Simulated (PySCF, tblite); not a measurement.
# C₆H₁₁BO₂: geometry, infrared bands and NMR shifts

Wanted: the infrared bands and NMR shifts of C₆H₁₁BO₂ (`CCCC1=CO[BH2-][O+]=C1`), by calculation.

Programs: tblite 0.8.0 and PySCF 2.14.0, with density-fitted response routines of our own. Each step states its level of theory. These are calculated values for one molecule in the gas phase, unless marked as measured. Atoms count from 0, in the outputs and in this text.

**1. Starting geometry**

20 atoms, charge 0, multiplicity 1; geometry from: force field or distance geometry start.

Bonds of the start (Å): C0–C1 1.54, C1–C2 1.50, C2–C3 1.48, C3–C4 1.34, C4–O5 1.39, O5–B6 1.49, B6–O7 1.47, O7–C8 1.25, C8–C3 1.46, C0–H9 1.12, C0–H10 1.13, C0–H11 1.11, C1–H12 1.10, C1–H13 1.12, C2–H14 1.13, C2–H15 1.11, C4–H16 1.09, B6–H17 1.20, B6–H18 1.21, C8–H19 1.08.

**2. Geometry optimisation with GFN2-xTB**

What the job is given:

```
{"job": {"kind": "relax", "xc": "GFN2-xTB", "basis": "xTB"}, "charge": 0, "multiplicity": 1}
C      2.163300     0.451800     0.742500
C      1.913900     0.282000    -0.765500
C      0.874100    -0.791000    -0.942900
C     -0.426200    -0.449000    -0.324500
C     -1.007100    -1.185500     0.633300
O     -2.228000    -0.854700     1.204400
B     -2.909800     0.382300     0.745000
O     -2.179700     1.121800    -0.294800
C     -1.087500     0.766300    -0.781600
H      1.635300     1.356200     1.136500
H      1.764100    -0.488600     1.217100
H      3.255100     0.471900     0.953600
H      1.590700     1.280800    -1.106700
H      2.848500    -0.087600    -1.253300
H      0.748400    -1.009100    -2.042000
H      1.282400    -1.726500    -0.509900
H     -0.475200    -2.087500     0.949600
H     -3.118200     1.152000     1.638600
H     -3.990100     0.019700     0.342500
H     -0.659300     1.405700    -1.544800
```

Run with:

```console
> OMP_NUM_THREADS=1 python probes_run.py task.json out
```

This one command runs all jobs of the session in turn.

Output:

```text
step      E/eV     max force
  0    -757.17299    4.738
  1    -757.71036    1.426
  2    -757.80417    1.143
  3    -757.87115    0.632
  4    -757.90952    0.421
  5    -757.93175    0.425
  6    -757.95404    0.278
  7    -757.96331    0.174
  8    -757.96881    0.165
  9    -757.97288    0.139
 10    -757.97707    0.158
 11    -757.98084    0.148
 12    -757.98425    0.145
 13    -757.98746    0.157
 14    -757.99092    0.143
 15    -757.99438    0.153
 16    -757.99753    0.143
 17    -758.00057    0.133
 18    -758.00394    0.156
 19    -758.00760    0.172
 20    -758.01104    0.166
 21    -758.01395    0.133
 22    -758.01656    0.123
 23    -758.01923    0.117
 24    -758.02212    0.169
 25    -758.02539    0.162
 26    -758.02926    0.197
 27    -758.03380    0.166
 28    -758.03872    0.186
 29    -758.04338    0.180
 30    -758.04755    0.172
 31    -758.05118    0.167
 32    -758.05377    0.110
 33    -758.05485    0.183
 34    -758.05650    0.075
 35    -758.05752    0.066
 36    -758.05900    0.090
 37    -758.06038    0.108
 38    -758.06153    0.079
 39    -758.06245    0.062
 40    -758.06355    0.091
 41    -758.06495    0.118
 42    -758.06666    0.116
 43    -758.06840    0.091
 44    -758.06996    0.083
 45    -758.07145    0.100
 46    -758.07300    0.105
 47    -758.07448    0.078
 48    -758.07572    0.076
 49    -758.07679    0.080
 50    -758.07766    0.119
 51    -758.07887    0.082
 52    -758.08035    0.072
 53    -758.08150    0.081
 54    -758.08240    0.096
 55    -758.08325    0.069
 56    -758.08400    0.059
 57    -758.08457    0.052
 58    -758.08503    0.068
 59    -758.08543    0.056
 60    -758.08580    0.039
 61    -758.08617    0.045
 62    -758.08654    0.042
 63    -758.08683    0.037
 64    -758.08702    0.028
 65    -758.08717    0.027
 66    -758.08732    0.032
 67    -758.08747    0.027
 68    -758.08757    0.021
 69    -758.08768    0.024
 70    -758.08782    0.035
 71    -758.08802    0.038
 72    -758.08825    0.032
 73    -758.08848    0.035
 74    -758.08874    0.047
 75    -758.08909    0.054
 76    -758.08957    0.056
 77    -758.09013    0.056
 78    -758.09068    0.047
 79    -758.09117    0.051
 80    -758.09165    0.055
 81    -758.09214    0.050
 82    -758.09256    0.041
 83    -758.09286    0.049
 84    -758.09312    0.062
 85    -758.09346    0.058
 86    -758.09415    0.052
 87    -758.09491    0.056
 88    -758.09561    0.060
 89    -758.09601    0.034
 90    -758.09619    0.032
 91    -758.09633    0.030
 92    -758.09649    0.038
 93    -758.09663    0.035
 94    -758.09672    0.030
 95    -758.09677    0.017
 96    -758.09682    0.013
 97    -758.09686    0.016
 98    -758.09689    0.014
 99    -758.09692    0.010
100    -758.09694    0.012
101    -758.09697    0.012
102    -758.09700    0.014
103    -758.09704    0.018
104    -758.09709    0.022
105    -758.09718    0.028
106    -758.09729    0.023
107    -758.09739    0.030
108    -758.09750    0.029
109    -758.09765    0.027
110    -758.09787    0.037
111    -758.09816    0.030
112    -758.09845    0.040
113    -758.09868    0.041
114    -758.09889    0.036
115    -758.09910    0.034
116    -758.09929    0.025
117    -758.09939    0.022
118    -758.09947    0.021
119    -758.09954    0.020
120    -758.09962    0.017
121    -758.09968    0.020
122    -758.09972    0.018
123    -758.09976    0.016
124    -758.09980    0.015
125    -758.09984    0.014
126    -758.09987    0.012
127    -758.09989    0.012
128    -758.09991    0.009
```

Along the way: (not every step is listed)

| step | energy from step 0 (eV) | largest force (eV/Å) |
| --- | --- | --- |
| 0 | 0.0000 | 4.7377 |
| 1 | -0.5374 | 1.4265 |
| 2 | -0.6312 | 1.1428 |
| 3 | -0.6982 | 0.6317 |
| 4 | -0.7365 | 0.4209 |
| 5 | -0.7588 | 0.4246 |
| 6 | -0.7810 | 0.2784 |
| 7 | -0.7903 | 0.1743 |
| 8 | -0.7958 | 0.1652 |
| 19 | -0.8346 | 0.1723 |
| 30 | -0.8746 | 0.1717 |
| 41 | -0.8920 | 0.1185 |
| 52 | -0.9074 | 0.0718 |
| 63 | -0.9138 | 0.0375 |
| 74 | -0.9158 | 0.0469 |
| 85 | -0.9205 | 0.0579 |
| 96 | -0.9238 | 0.0135 |
| 107 | -0.9244 | 0.0305 |
| 118 | -0.9265 | 0.0214 |
| 123 | -0.9268 | 0.0159 |
| 124 | -0.9268 | 0.0154 |
| 125 | -0.9268 | 0.0136 |
| 126 | -0.9269 | 0.0117 |
| 127 | -0.9269 | 0.0116 |
| 128 | -0.9269 | 0.0094 |

Distances of close pairs at the start and the end, largest changes first:

| bond | before (Å) | after (Å) | change (Å) |
| --- | --- | --- | --- |
| C4–O5 | 1.388 | 1.261 | -0.127 |
| B6–O7 | 1.470 | 1.545 | +0.074 |
| C3–C8 | 1.457 | 1.394 | -0.064 |
| O5–B6 | 1.485 | 1.544 | +0.059 |
| C3–C4 | 1.341 | 1.393 | +0.053 |
| C0–H10 | 1.126 | 1.088 | -0.039 |
| C2–H14 | 1.128 | 1.092 | -0.035 |
| C0–H9 | 1.119 | 1.088 | -0.031 |

The final coordinates are the input of the step that follows.

**3. Infrared spectrum with GFN2-xTB**

What the job is given:

```
{"job": {"kind": "ir", "xc": "GFN2-xTB", "basis": "xTB"}, "charge": 0, "multiplicity": 1}
C      2.225858     0.220785     0.866981
C      1.961640     0.256926    -0.632398
C      0.857394    -0.724377    -1.050547
C     -0.469748    -0.357297    -0.453112
C     -0.964190    -0.964452     0.699172
O     -2.046242    -0.675555     1.278463
B     -2.954082     0.462849     0.764778
O     -2.377812     1.033807    -0.549544
C     -1.274216     0.635340    -1.009563
H      1.329928     0.490589     1.421834
H      2.535397    -0.775082     1.176392
H      3.014757     0.921068     1.130217
H      1.672068     1.268275    -0.925539
H      2.878048     0.002078    -1.168367
H      0.777311    -0.724539    -2.139701
H      1.133375    -1.730919    -0.730695
H     -0.392475    -1.776357     1.157125
H     -2.939286     1.333202     1.576125
H     -4.019211    -0.003024     0.522599
H     -0.953663     1.117364    -1.937255
```

Output:

```text
mode    cm-1     km/mol
  1      43.8      0.32
  2      52.8      8.34
  3      86.8      0.28
  4     137.4      0.10
  5     239.4      0.15
  6     279.9      0.71
  7     284.3      0.06
  8     348.4      0.47
  9     400.2      1.34
 10     448.9      6.50
 11     510.5      3.75
 12     537.2      0.01
 13     568.4     53.05
 14     654.8      5.55
 15     733.8     18.76
 16     821.3     19.62
 17     849.2     20.88
 18     896.3      3.61
 19     908.6     76.25
 20     929.7      4.99
 21     934.5      0.02
 22     971.6      0.39
 23     975.5      0.75
 24    1042.9      8.01
 25    1075.4      8.35
 26    1079.6      9.50
 27    1115.8      1.46
 28    1209.9     10.79
 29    1213.0     91.34
 30    1248.0      4.48
 31    1258.6      0.08
 32    1305.4      5.59
 33    1328.8      4.11
 34    1342.7      5.72
 35    1371.1     68.20
 36    1400.1     40.00
 37    1417.1      3.51
 38    1446.0    801.62
 39    1477.4      1.82
 40    1489.6      0.91
 41    1503.7      2.94
 42    1504.8      2.97
 43    1660.1    500.10
 44    2469.9    202.04
 45    2494.7    205.31
 46    2934.0     38.99
 47    2937.8     23.19
 48    2972.2     16.48
 49    2974.4     21.95
 50    2987.8     52.53
 51    2989.5     47.98
 52    3033.0     54.87
 53    3035.3     39.86
 54    3044.2     26.87
```

The strongest bands and the atoms that carry them (share of the mass-weighted mode):

| cm⁻¹ | km/mol | atoms |
| --- | --- | --- |
| 909 | 76.2 | B6 28 %, H18 24 %, H17 23 % |
| 1213 | 91.3 | H17 44 %, H18 44 % |
| 1371 | 68.2 | C3 25 %, H19 14 %, H16 13 %, O7 12 % |
| 1446 | 801.6 | C3 36 %, C8 24 %, C4 24 % |
| 1660 | 500.1 | C8 32 %, C4 31 %, C3 13 % |
| 2470 | 202.0 | H17 92 % |
| 2495 | 205.3 | H18 92 % |
| 3033 | 54.9 | H10 47 %, H9 43 % |

**4. Shielding tensors: PBE0/pcSseg-1**

Settings changed since step 3:

```diff
@@ -1,2 +1,2 @@
-{"job": {"kind": "ir", "xc": "GFN2-xTB", "basis": "xTB"}, "charge": 0, "multiplicity": 1}
+{"job": {"kind": "nmr", "xc": "PBE0", "basis": "pcSseg-1"}, "charge": 0, "multiplicity": 1}
 C      2.225858     0.220785     0.866981
```

Level: GIAO PBE0/pcSseg-1 NMR shielding, non-relativistic, gas phase.

Output:

```text
coarse grid: 16600 points
cycle   1  E = -409.8502469022  dE =  1.393e+00  |g| = 7.958e-01  |ddm| = 3.955e+00
cycle   2  E = -409.5934008504  dE =  2.568e-01  |g| = 1.424e+00  |ddm| = 1.744e+00
cycle   3  E = -409.9729003235  dE = -3.795e-01  |g| = 1.975e-01  |ddm| = 1.250e+00
cycle   4  E = -409.9812600529  dE = -8.360e-03  |g| = 6.480e-02  |ddm| = 2.258e-01
cycle   5  E = -409.9822358226  dE = -9.758e-04  |g| = 9.921e-03  |ddm| = 6.505e-02
cycle   6  E = -409.9822552629  dE = -1.944e-05  |g| = 3.957e-03  |ddm| = 1.063e-02
cycle   7  E = -409.9822588344  dE = -3.572e-06  |g| = 4.727e-04  |ddm| = 3.308e-03
final grid: 159968 points
cycle   8  E = -410.0536328393  dE = -5.219e-05  |g| = 1.455e-02  |ddm| = 3.962e-02
cycle   9  E = -410.0535497080  dE =  8.313e-05  |g| = 2.536e-02  |ddm| = 2.807e-02
cycle  10  E = -410.0536729994  dE = -1.233e-04  |g| = 2.760e-03  |ddm| = 2.035e-02
cycle  11  E = -410.0536747612  dE = -1.762e-06  |g| = 2.939e-04  |ddm| = 2.647e-03
cycle  12  E = -410.0536747800  dE = -1.875e-08  |g| = 1.130e-04  |ddm| = 4.117e-04
cycle  13  E = -410.0536747831  dE = -3.118e-09  |g| = 2.303e-05  |ddm| = 1.346e-04
cycle  14  E = -410.0536747831  dE = -5.468e-11  |g| = 1.653e-05  |ddm| = 3.049e-05
converged SCF energy = -410.0536747831

GIAO shielding tensors (ppm)
atom      isotropic    diamagn.    paramagn.     s11        s22        s33       span
  0 C      174.072     248.615     -74.543    159.729    176.333    186.153     26.424
  1 C      157.860     248.351     -90.491    147.369    156.627    169.583     22.214
  2 C      155.769     246.103     -90.333    146.506    154.818    165.984     19.478
  3 C       74.297     269.252    -194.955    -24.879     90.038    157.733    182.612
  4 C       -1.207     250.330    -251.537   -101.411     -3.399    101.189    202.599
  5 O       62.016     395.819    -333.803   -161.531      3.393    344.186    505.717
  6 B       96.805     184.578     -87.773     86.784    101.412    102.220     15.437
  7 O       55.789     395.288    -339.499   -175.722     -5.895    348.982    524.704
  8 C       -0.965     249.699    -250.664   -103.717     -3.796    104.618    208.334
  9 H       30.469      32.262      -1.793     25.831     30.248     35.327      9.495
 10 H       31.361      30.523       0.837     27.498     29.000     37.585     10.087
 11 H       30.531      28.599       1.931     25.968     27.580     38.044     12.076
 12 H       30.815      32.075      -1.260     26.582     29.719     36.144      9.563
 13 H       30.109      29.902       0.207     25.251     28.652     36.423     11.172
 14 H       29.448      31.095      -1.647     24.632     27.871     35.840     11.208
 15 H       30.305      31.859      -1.554     26.583     28.768     35.564      8.981
 16 H       24.207      31.462      -7.255     22.129     22.593     27.900      5.771
 17 H       27.444      29.805      -2.361     25.333     27.957     29.044      3.711
 18 H       27.454      28.666      -1.212     25.180     28.106     29.077      3.897
 19 H       24.092      30.786      -6.694     21.923     22.377     27.976      6.052
```

It took 2.1 min on 1 thread of AMD EPYC, shared host; peak memory 0.91 GiB.

Shifts follow as δ = σ(reference) − σ, with reference shieldings (ppm) from runs at the same level and on the same kind of geometry: ¹H TMS 31.72, ¹³C TMS 186.9, ¹⁷O H2O 336.1, ¹¹B BF3·OEt2 100.1. The references are single molecules in the gas phase, so shifts against H2O, NH3 or PH3 are not on the usual liquid scales. Atoms listed in one row are averaged.

| atoms | environment | σ (ppm) | δ (ppm) | δ scaled to CDCl3 |
| --- | --- | --- | --- | --- |
| C4, C8 | alkene carbon bearing oxygen | -1.1 | 188.0 | 181.6 |
| C3 | β carbon of an enol-ether or enamine type C=C | 74.3 | 112.6 | 108.0 |
| C2 | allylic sp3 CH2 | 155.8 | 31.2 | 28.5 |
| C1 | sp3 CH2 | 157.9 | 29.1 | 26.5 |
| C0 | methyl carbon | 174.1 | 12.9 | 10.6 |
| H16, H19 | hydrogen on an alkene carbon bearing oxygen | 24.15 | 7.57 | 7.24 |
| H17, H18 | hydrogen on a boron bonded to 2 O, in a 6-membered ring | 27.45 | 4.27 | – |
| H14, H15 | hydrogen on an allylic sp3 CH2 | 29.88 | 1.84 | 1.84 |
| H12, H13 | hydrogen on an sp3 CH2 | 30.46 | 1.26 | 1.29 |
| H9, H10, H11 | hydrogen on a methyl carbon | 30.79 | 0.93 | 0.98 |
| O5, O7 | oxygen bonded to C, B, in a 6-membered ring | 58.9 | 277.2 | – |
| B6 | boron bonded to 2 O, 2 H, in a 6-membered ring | 96.8 | 3.3 | – |

The scaled column applies a straight-line fit of computed shieldings to shifts measured in CDCl3 (root-mean-square error 0.16 ppm for H, 1.9 ppm for C).

Charges from the same density, by scheme (e):

| atoms | Mulliken | IAO | Hirshfeld | ESP fit |
| --- | --- | --- | --- | --- |
| C0 | -0.28 | -0.42 | -0.12 | -0.40 |
| C1 | -0.26 | -0.25 | -0.07 | 0.37 |
| C2 | -0.08 | -0.26 | -0.07 | -0.36 |
| C3 | -0.56 | -0.19 | -0.06 | -0.39 |
| C4, C8 | 0.40 | 0.21 | 0.12 | 0.50 |
| O5, O7 | -0.42 | -0.29 | -0.10 | -0.44 |
| B6 | 0.35 | 0.04 | 0.05 | 0.46 |

Mayer bond orders: C0–C1 1.05, C1–C2 1.03, C2–C3 1.02, C3–C4 1.36, C4–O5 1.40, O5–B6 0.67, B6–O7 0.66, O7–C8 1.41, C8–C3 1.35.

Ring of atoms C3, C4, O5, B6, O7, C8: NICS(0) 7.4, NICS(1) 3.5, NICS(1)zz 13.6 ppm.

**5. Outcome**

| quantity | value |
| --- | --- |
| strongest single infrared mode (GFN2-xTB) | 1446 cm⁻¹, 802 km/mol |
| zero-point energy (GFN2-xTB) | 101.5 kcal/mol |
| ¹³C shifts against TMS (PBE0/pcSseg-1) | 188.0, 112.6, 31.2, 29.1, 12.9 ppm |
| ¹H shifts against TMS (PBE0/pcSseg-1) | 7.57, 4.27, 1.84, 1.26, 0.93 ppm |
| ¹⁷O shifts against H2O (PBE0/pcSseg-1) | 277.2 ppm |
| ¹¹B shifts against BF3·OEt2 (PBE0/pcSseg-1) | 3.3 ppm |

What this shows: The optimisation took 128 steps and gained 0.927 eV; among the bonded pairs, C4–O5 changed most, from 1.388 to 1.261 Å. All 54 modes are real, so the xTB geometry is a minimum. The strongest single mode, at 1446 cm⁻¹, has its largest shares on C3, C8 and C4 (the list is cut at 3 atoms). Unscaled tight-binding wavenumbers are off by several per cent, some by more. Its intensities can rank the bands wrongly. The most deshielded carbon is C4, C8 (mean) (alkene carbon bearing oxygen), at 188.0 ppm: an sp2 carbon further deshielded by the attached heteroatom. At PBE0/pcSseg-1: The largest span, 515 ppm, is at O5, O7, where the paramagnetic term is -337 ppm.
